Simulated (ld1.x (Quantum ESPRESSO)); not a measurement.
**A PAW potential for molybdenum, from input to tests**

Task: generate the file, and judge it by its errors in other configurations, its logarithmic derivatives, its ghosts and its cutoff.

Method: ld1.x (Quantum ESPRESSO) 7.5, Wu–Cohen, scalar-relativistic.

1 further run of the same task is left out (it didn't finish).

## Step 1: Settings

Typed settings, in words:

| Quantity | Value |
| --- | --- |
| element | molybdenum (Mo, Z = 42) |
| type | PAW |
| frozen core | [Ar] 3d10 |
| valence charge | 14 |
| reference configuration | 4s2 4p6 4d6 5s0 5p0 |
| partial waves | 4s (bound): rcut 1.68, rcutus 1.80 bohr; 5s (bound, empty): rcut 1.68, rcutus 1.80 bohr; 4p (bound): rcut 1.96, rcutus 2.62 bohr; 5p (bound, empty): rcut 1.96, rcutus 2.62 bohr; 4d (bound): rcut 1.52, rcutus 2.12 bohr; 4d channel at 0.25 Ry: rcut 1.52, rcutus 2.12 bohr |
| local potential | all-electron potential smoothed inside 1.80 bohr (lloc = -2) |
| core correction | Bessel-smoothed model core inside 1.30 bohr |
| augmentation charge | BESSEL, radius 1.48 bohr |

The nodes and maxima of the atom's own shells, from an earlier all-electron run, set the scale for the radii.

All-electron outer shells of the reference configuration (Wu–Cohen, scalar-relativistic, ld1.x):

```tsv
shell	level (eV)	outermost node (bohr)	outermost maximum (bohr)
3p	-376.88	0.17	0.38
3d	-218.74	–	0.32
4s	-62.16	0.51	0.99
4p	-36.40	0.52	1.08
5s	-3.43	1.35	3.00
4d	-2.29	0.53	1.42
5p	-0.66	1.56	4.37
```

## Step 2: The generation run

Mo.in reads:

```
 &input
   title='Mo', zed=42., rel=1, dft='WC', iswitch=3,
   config='[Kr] 4d6 5s0 5p0',
   nld=3, rlderiv=2.85, eminld=-7.0, emaxld=5.0, deld=0.02
 /
 &inputp
   pseudotype=3, lpaw=.true., tm=.true., lloc=-2, rcloc=1.80,
   nlcc=.true., new_core_ps=.true., rcore=1.30,
   which_augfun='BESSEL', rmatch_augfun=1.48,
   file_pseudopw='Mo.UPF', file_wfcaegen='ae.wfc', file_wfcncgen='nc.wfc', file_beta='beta', file_chi='chi', file_wfcusgen='us.wfc'
 /
6
4S  1  0   2.00   0.00  1.68  1.80  0.0
5S  2  0   0.00   0.00  1.68  1.80  0.0
4P  2  1   6.00   0.00  1.96  2.62  0.0
5P  3  1   0.00   0.00  1.96  2.62  0.0
4D  3  2   6.00   0.00  1.52  2.12  0.0
4D  3  2   0.00   0.25  1.52  2.12  0.0
 &test
   configts(1)='4s2 4p6 4d6 5s0 5p0'
 /
```

On the command line:

```bash
$ ld1.x < Mo.in > Mo.out
```

What the program wrote to Mo.out (without the banner and most projector matrices):

```text
     Program LD1 v.7.5
     --------------------------- All-electron run ----------------------------

     Mo
     scalar relativistic calculation

     atomic number is 42.00
     dft =WC   lsd =0 sic =0 latt =0  beta=0.20 tr2=1.0E-14
     Exchange-correlation= WC
                           (   1   4  11   4   0   0   0)
     mesh =1229 r(mesh) = 100.71859 a.u. xmin = -7.00 dx = 0.01250
     1 Ry =  13.60569312 eV, c = 137.03599908

     n l     nl                  e(Ry)          e(Ha)          e(eV)
     1 0     1S 1( 2.00)     -1456.5423      -728.2711    -19817.2672
     2 0     2S 1( 2.00)      -205.5627      -102.7814     -2796.8231
     2 1     2P 1( 6.00)      -183.7992       -91.8996     -2500.7161
     3 0     3S 1( 2.00)       -34.8342       -17.4171      -473.9440
     3 1     3P 1( 6.00)       -27.7005       -13.8503      -376.8852
     4 0     4S 1( 2.00)        -4.5685        -2.2843       -62.1577
     4 1     4P 1( 6.00)        -2.6750        -1.3375       -36.3953
     3 2     3D 1(10.00)       -16.0773        -8.0387      -218.7428
     4 2     4D 1( 6.00)        -0.1681        -0.0840        -2.2870
     5 0     5S 1( 0.00)        -0.2523        -0.1261        -3.4326
     5 1     5P 1( 0.00)        -0.0488        -0.0244        -0.6640

     final scf error:  5.6E-15 reached in  33 iterations

     Etot =   -8095.933014 Ry,   -4047.966507 Ha, -110150.780139 eV

     Ekin =    8347.441565 Ry,    4173.720782 Ha,  113572.728295 eV
     Encl =  -19519.454735 Ry,   -9759.727367 Ha, -265575.711049 eV
     Eh   =    3321.947367 Ry,    1660.973683 Ha,   45197.396444 eV
     Exc  =    -245.867211 Ry,    -122.933606 Ha,   -3345.193828 eV

     normalization and overlap integrals

     s(1S/1S) =  1.000000  <r> =   0.0352  <r2> =    0.0017  r(max) =   0.0229
     s(2S/2S) =  1.000000  <r> =   0.1537  <r2> =    0.0279  r(max) =   0.1303
     s(2P/2P) =  1.000000  <r> =   0.1340  <r2> =    0.0219  r(max) =   0.1041
     s(3S/3S) =  1.000000  <r> =   0.4291  <r2> =    0.2110  r(max) =   0.3819
     s(3P/3P) =  1.000000  <r> =   0.4308  <r2> =    0.2160  r(max) =   0.3771
     s(4S/4S) =  1.000000  <r> =   1.1094  <r2> =    1.3975  r(max) =   0.9874
     s(4P/4P) =  1.000000  <r> =   1.2438  <r2> =    1.7803  r(max) =   1.0777
     s(3D/3D) =  1.000000  <r> =   0.4154  <r2> =    0.2076  r(max) =   0.3206
     s(4D/4D) =  1.000000  <r> =   2.1600  <r2> =    6.1043  r(max) =   1.4188
     s(5S/5S) =  1.000000  <r> =   3.7188  <r2> =   16.0687  r(max) =   3.0037
     s(5P/5P) =  1.000000  <r> =   6.1086  <r2> =   45.2539  r(max) =   4.3703

     ------------------------ End of All-electron run ------------------------

     --------------------- Generating PAW atomic setup --------------------

      Generating local potential from pseudized AE potential:
      Matching radius rcloc =   1.8000
      Enforcing V''(0)=0 (lloc=-2)

      Local pseudo, rcloc= 1.799 Estimated cut-off energy=     9.98 Ry

      Computing core charge for nlcc:

       r > 1.32 : true rho core
      Core charge pseudized with two Bessel functions
      Integrated core pseudo-charge :   0.96
      Wfc-us  4S rcutus= 1.799  Estimated cut-off energy=    16.95 Ry
      Wfc-us  5S rcutus= 1.799  Estimated cut-off energy=    34.19 Ry
      Wfc-us  4P rcutus= 2.618  Estimated cut-off energy=    12.98 Ry
      Wfc-us  5P rcutus= 2.618  Estimated cut-off energy=    24.35 Ry
      Wfc-us  4D rcutus= 2.143  Estimated cut-off energy=    24.91 Ry
      Wfc-us  4D rcutus= 2.143  Estimated cut-off energy=    26.85 Ry

     Required augmentation: BESSEL   radius:    1.480000
     Suggested rho cutoff for augmentation:  44.63 Ry

     Estimated PAW energy = -361.776247 Ryd

     The PAW screened D coefficients
     0.53711     0.61774     0.00000     0.00000     0.00000     0.00000
     0.61774     0.12058     0.00000     0.00000     0.00000     0.00000
     0.00000     0.00000    -2.21394     0.16951     0.00000     0.00000
     0.00000     0.00000     0.16951    -0.23080     0.00000     0.00000
     0.00000     0.00000     0.00000     0.00000    -0.49488    -0.32943
     0.00000     0.00000     0.00000     0.00000    -0.32943    -0.21664

     The PAW descreened D coefficients (US)
    -0.48521    -0.42794     0.00000     0.00000     0.00000     0.00000
    -0.42794    -0.43670     0.00000     0.00000     0.00000     0.00000
     0.00000     0.00000     4.30298    -1.26163     0.00000     0.00000
     0.00000     0.00000    -1.26163    -2.13832     0.00000     0.00000
     0.00000     0.00000     0.00000     0.00000     0.86101     0.65480
     0.00000     0.00000     0.00000     0.00000     0.65480     0.49599

     ------------------- End of pseudopotential generation -------------------

     [... the all-electron block is printed once more ...]


     Computing logarithmic derivative in   2.83942
     Computing logarithmic derivative in   2.83942
     Computing the partial wave expansion
     R is outside the sphere for l=    0 j= 0.00
     R is outside the sphere for l=    0 j= 0.00
     R is outside the sphere for l=    1 j= 0.00
     R is outside the sphere for l=    1 j= 0.00
     R is outside the sphere for l=    2 j= 0.00
     R is outside the sphere for l=    2 j= 0.00

     ---------------------- Testing the pseudopotential ----------------------

     Mo
     scalar relativistic calculation

     atomic number is 42.00   valence charge is 14.00
     dft = SLA  PW   WCX  PBC   lsd =0 sic =0 latt =0  beta=0.20 tr2=1.0E-14
     mesh =1229 r(mesh) = 100.71859 xmin = -7.00 dx = 0.01250

     n l     nl             e AE (Ry)        e PS (Ry)    De AE-PS (Ry)
     1 0     4S   1( 2.00)       -4.56851       -4.56851       -0.00000
     2 1     4P   1( 6.00)       -2.67501       -2.67501        0.00000
     3 2     4D   1( 6.00)       -0.16809       -0.16809        0.00000
     2 0     5S   1( 0.00)       -0.25229       -0.25229       -0.00000
     3 1     5P   1( 0.00)       -0.04880       -0.04880        0.00000

     eps = 8.2E-15  iter =  5

     Etot =   -8095.933014 Ry,   -4047.966507 Ha, -110150.780139 eV
     Etotps =  -361.776244 Ry,    -180.888122 Ha,   -4922.216561 eV

     Ekin =     192.613289 Ry,      96.306644 Ha,    2620.637295 eV
     Encl =    -423.312967 Ry,    -211.656484 Ha,   -5759.466329 eV
     Ehrt =     114.790647 Ry,      57.395323 Ha,    1561.806311 eV
     Ecxc =    -245.867212 Ry,    -122.933606 Ha,   -3345.193837 eV
     (Ecc =      -1.035555 Ry,      -0.517778 Ha,     -14.089449 eV)

     ---------------------- End of pseudopotential test ----------------------
```

It took 1.3 s on 1 thread, shared host. This counts the later configuration tests of the new file too.

All-electron and pseudo partial waves u(r) = r·R(r), from the program's wave files:

```csv
r (bohr),4d AE,4d PS
0.131,-0.1822,0.0018
0.262,-0.3237,0.0142
0.393,-0.2198,0.0454
0.524,-0.0064,0.0998
0.655,0.2138,0.1766
0.786,0.3973,0.2706
0.917,0.5330,0.3727
1.048,0.6234,0.4721
1.179,0.6763,0.5584
1.310,0.7010,0.6237
1.441,0.7055,0.6639
1.572,0.6963,0.6794
1.703,0.6781,0.6741
1.834,0.6543,0.6545
1.965,0.6272,0.6276
2.096,0.5984,0.5984
2.227,0.5691,0.5691
2.358,0.5399,0.5399
2.489,0.5114,0.5114
2.620,0.4838,0.4838
2.751,0.4572,0.4572
2.882,0.4319,0.4319
3.013,0.4077,0.4077
3.144,0.3846,0.3846
3.275,0.3628,0.3628
3.406,0.3420,0.3420
```

## Step 3: Transferability test

Mo.test.in reads:

```
 &input
   title='Mo', zed=42., rel=1, dft='WC', iswitch=2,
   config='[Kr] 4d6 5s0 5p0'
 /
 &test
   file_pseudo='Mo.UPF', nconf=8,
   configts(1)='4s2 4p6 4d6 5s0 5p0',
   configts(2)='4s2 4p6 4d5 5s1 5p0',
   configts(3)='4s2 4p6 4d5 5s0 5p0',
   configts(4)='4s2 4p6 4d4 5s0 5p0',
   configts(5)='4s2 4p6 4d5.5 5s0.5 5p0',
   configts(6)='4s2 4p6 4d4 5s1 5p1',
   configts(7)='4s2 4p6 4d2 5s0 5p0',
   configts(8)='4s2 4p6 4d4 5s1 5p0'
 /
```

On the command line:

```bash
$ ld1.x < Mo.test.in > Mo.test.out
```

Mo.test.out, the pseudopotential blocks:

```text
     ---------------------- Testing the pseudopotential ----------------------

     Mo
     scalar relativistic calculation

     atomic number is 42.00   valence charge is 14.00
     dft =SLA  PW   WCX  PBC   lsd =0 sic =0 latt =0  beta=0.20 tr2=1.0E-14
     mesh =1229 r(mesh) = 100.71859 xmin = -7.00 dx = 0.01250

     n l     nl             e AE (Ry)        e PS (Ry)    De AE-PS (Ry)
     1 0     4S   1( 2.00)       -4.56851       -4.56851       -0.00000
     2 1     4P   1( 6.00)       -2.67501       -2.67501        0.00000
     3 2     4D   1( 6.00)       -0.16809       -0.16809        0.00000
     2 0     5S   1( 0.00)       -0.25229       -0.25229       -0.00000
     3 1     5P   1( 0.00)       -0.04880       -0.04880        0.00000

     eps = 8.2E-15  iter =  5

     Etot =   -8095.933014 Ry,   -4047.966507 Ha, -110150.780139 eV
     Etotps =  -361.776244 Ry,    -180.888122 Ha,   -4922.216561 eV

     Ekin =     192.613289 Ry,      96.306644 Ha,    2620.637295 eV
     Encl =    -423.312967 Ry,    -211.656484 Ha,   -5759.466329 eV
     Ehrt =     114.790647 Ry,      57.395323 Ha,    1561.806311 eV
     Ecxc =    -245.867212 Ry,    -122.933606 Ha,   -3345.193837 eV
     (Ecc =      -1.035555 Ry,      -0.517778 Ha,     -14.089449 eV)

     ---------------------- End of pseudopotential test ----------------------

     ---------------------- Testing the pseudopotential ----------------------

     Mo
     scalar relativistic calculation

     atomic number is 42.00   valence charge is 14.00
     dft =SLA  PW   WCX  PBC   lsd =0 sic =0 latt =0  beta=0.20 tr2=1.0E-14
     mesh =1229 r(mesh) = 100.71859 xmin = -7.00 dx = 0.01250

     n l     nl             e AE (Ry)        e PS (Ry)    De AE-PS (Ry)
     1 0     4S   1( 2.00)       -4.72819       -4.72914        0.00095
     2 1     4P   1( 6.00)       -2.82704       -2.82759        0.00055
     3 2     4D   1( 5.00)       -0.27643       -0.27649        0.00005
     2 0     5S   1( 1.00)       -0.30265       -0.30251       -0.00013
     3 1     5P   1( 0.00)       -0.07241       -0.07265        0.00025

     eps = 3.5E-15  iter = 18

     Etot =   -8095.989886 Ry,   -4047.994943 Ha, -110151.553914 eV
     Etotps =  -361.833184 Ry,    -180.916592 Ha,   -4922.991268 eV
     dEtot_ae =      -0.056871 Ry
     dEtot_ps =      -0.056940 Ry,   Delta E=       0.000069 Ry

     Ekin =     192.549009 Ry,      96.274504 Ha,    2619.762721 eV
     Encl =    -421.600708 Ry,    -210.800354 Ha,   -5736.169851 eV
     Ehrt =     112.864474 Ry,      56.432237 Ha,    1535.599403 eV
     Ecxc =    -245.645959 Ry,    -122.822980 Ha,   -3342.183541 eV
     (Ecc =      -1.035555 Ry,      -0.517778 Ha,     -14.089449 eV)

     ---------------------- End of pseudopotential test ----------------------

     ---------------------- Testing the pseudopotential ----------------------

     Mo
     scalar relativistic calculation

     atomic number is 42.00   valence charge is 14.00
     dft =SLA  PW   WCX  PBC   lsd =0 sic =0 latt =0  beta=0.20 tr2=1.0E-14
     mesh =1229 r(mesh) = 100.71859 xmin = -7.00 dx = 0.01250

     n l     nl             e AE (Ry)        e PS (Ry)    De AE-PS (Ry)
     1 0     4S   1( 2.00)       -5.22450       -5.22434       -0.00016
     2 1     4P   1( 6.00)       -3.32638       -3.32618       -0.00021
     3 2     4D   1( 5.00)       -0.76475       -0.76469       -0.00006
     2 0     5S   1( 0.00)       -0.71801       -0.71798       -0.00004
     3 1     5P   1( 0.00)       -0.42500       -0.42630        0.00130

     eps = 9.6E-15  iter = 14

     Etot =   -8095.483508 Ry,   -4047.741754 Ha, -110144.664294 eV
     Etotps =  -361.326788 Ry,    -180.663394 Ha,   -4916.101388 eV
     dEtot_ae =       0.449506 Ry
     dEtot_ps =       0.449457 Ry,   Delta E=       0.000049 Ry

     Ekin =     192.274129 Ry,      96.137065 Ha,    2616.022799 eV
     Encl =    -414.357673 Ry,    -207.178836 Ha,   -5637.623339 eV
     Ehrt =     106.149746 Ry,      53.074873 Ha,    1444.240865 eV
     Ecxc =    -245.392990 Ry,    -122.696495 Ha,   -3338.741713 eV
     (Ecc =      -1.035555 Ry,      -0.517778 Ha,     -14.089449 eV)

     ---------------------- End of pseudopotential test ----------------------
```

5 tests gave no usable energy difference (4s2 4p6 4d4 5s0 5p0; 4s2 4p6 4d5.5 5s0.5 5p0; 4s2 4p6 4d4 5s1 5p1; 4s2 4p6 4d2 5s0 5p0; others); the test run stopped with "negative rho".

Energies count from the reference configuration 4s2 4p6 4d6 5s0 5p0; the error is all-electron less pseudo.

| valence configuration | charge | ΔE all-electron (eV) | error AE − PS (meV) |
| --- | --- | --- | --- |
| 4s2 4p6 4d5 5s1 5p0 | 0 | -0.774 | +0.9 |
| 4s2 4p6 4d5 5s0 5p0 | +1 | 6.116 | +0.7 |

## Step 4: Does it scatter like the atom?

Taken from the files of the generation run. The phase is arctan(r·u′/u) with u = r·R, unwrapped, with energies in Ry. A pole is an energy at which the radial function vanishes at the test radius. The pseudo phase is shifted by a multiple of π to meet the all-electron one at the reference energy. Levels narrower than the energy grid can be missing from the poles. The last column is the largest difference on the grid between −1 and +1 Ry.

```tsv
channel	radius (bohr)	reference (Ry)	poles AE	poles PS	window around the reference with phases within 0.05 rad (Ry)	largest difference near zero (rad)
s	2.84	-0.25	-4.55, 2.02	-4.55, 2.00	below 4.5	0.001
p	2.84	-0.05	-2.62, 3.11	-2.62, 2.02	below 0.5	0.138
d	2.84	-0.17	0.24	0.24	below 2.3	0.000
```

Phases (rad) along the scan:

```csv
E (Ry),p AE,p PS,s AE,s PS
-7.00,1.432,1.429,1.428,1.428
-6.48,1.426,1.423,1.421,1.421
-5.96,1.419,1.415,1.413,1.413
-5.44,1.410,1.407,1.402,1.402
-4.92,1.400,1.396,1.382,1.382
-4.40,1.387,1.383,-1.723,-1.723
-3.88,1.370,1.365,-1.760,-1.760
-3.36,1.340,1.334,-1.782,-1.782
-2.84,1.165,1.155,-1.808,-1.808
-2.32,-1.750,-1.754,-1.844,-1.844
-1.80,-1.813,-1.819,-1.898,-1.899
-1.28,-1.870,-1.876,-1.994,-1.994
-0.76,-1.953,-1.957,-2.211,-2.211
-0.24,-2.114,-2.115,-2.932,-2.932
0.28,-2.552,-2.563,-4.088,-4.088
0.80,-3.676,-3.814,-4.470,-4.470
1.32,-4.313,-4.446,-4.613,-4.614
1.84,-4.525,-4.662,-4.692,-4.693
2.36,-4.627,-4.795,-4.748,-4.750
2.88,-4.690,-4.932,-4.796,-4.800
3.40,-4.738,-5.164,-4.847,-4.855
3.92,-4.780,-5.809,-4.912,-4.929
4.44,-4.824,-6.951,-5.017,-5.065
4.96,-4.880,-7.397,-5.250,-5.450
```

## Step 5: Plane-wave convergence, by spherical Bessel functions

A separate test, outside the generator: the pseudo-atom's Hamiltonian at the reference potential is diagonalised in spherical Bessel functions j_l(qr) that vanish at 20 bohr, with q² up to the cutoff.

All-electron valence levels (Ry): 4s -4.5685, 5s -0.2523, 4p -2.6750, 5p -0.0488, 4d -0.1681. The lowest levels of each channel (Ry) by cutoff; the last column sums, over occupied levels, occupation times the distance from the level at 400 Ry. A positive value at high cutoff is not a bound level.

```csv
cutoff (Ry),s #1,s #2,p #1,p #2,d #1,f #1,Σ f·Δε (mRy)
8,-4.4653,-0.2175,-2.6647,-0.0197,0.0056,0.1024,1310.4
10,-4.5245,-0.2278,-2.6723,-0.0220,-0.0557,0.1024,778.8
15,-4.5634,-0.2402,-2.6747,-0.0380,-0.1441,0.1024,155.9
18,-4.5678,-0.2461,-2.6749,-0.0459,-0.1641,0.1024,26.2
21,-4.5681,-0.2490,-2.6750,-0.0480,-0.1673,0.1024,6.3
25,-4.5681,-0.2509,-2.6750,-0.0481,-0.1678,0.1024,3.1
30,-4.5683,-0.2520,-2.6750,-0.0485,-0.1678,0.1024,2.3
35,-4.5685,-0.2522,-2.6750,-0.0485,-0.1680,0.1024,0.9
40,-4.5685,-0.2522,-2.6750,-0.0485,-0.1681,0.1024,0.4
45,-4.5685,-0.2522,-2.6750,-0.0486,-0.1681,0.1024,0.3
400,-4.5685,-0.2523,-2.6750,-0.0486,-0.1681,0.1024,0.0
```

The sum stays within 10 mRy from 21 Ry and within 1 mRy from 35 Ry. The sum leaves out empty levels, which can need more. Ghost test: no level below the all-electron spectrum of its channel (s, p, d, f tested).

## Step 6: What came out

| quantity | value |
| --- | --- |
| cutoffs for 10 and 1 mRy, occupied levels | 21 Ry and 35 Ry |
| bound ghosts | none found |
| largest test error (AE − PS) | +0.9 meV, for 4s2 4p6 4d5 5s1 5p0 (5 tests unsolved) |
| largest phase difference near zero energy, channels read | 0.138 rad |
| lowest eigenvalue of the overlap (Bessel basis) | 0.093 (p) |

What this shows: The worst unpolarised test, 4s2 4p6 4d5 5s1 5p0, is off by 0.9 meV on 0.8 eV; by total energies transferability rates as very good where solved. The test run broke off, so later configurations gave nothing; the verdict rests on few tests. It counts as soft on the atom at that tolerance, with 21 Ry needed at the looser tolerance. It is free of bound ghosts as far as tested. Of the channels read, p scatters worst near zero energy, by up to 0.14 rad. All of this concerns the isolated atom, not yet a solid.
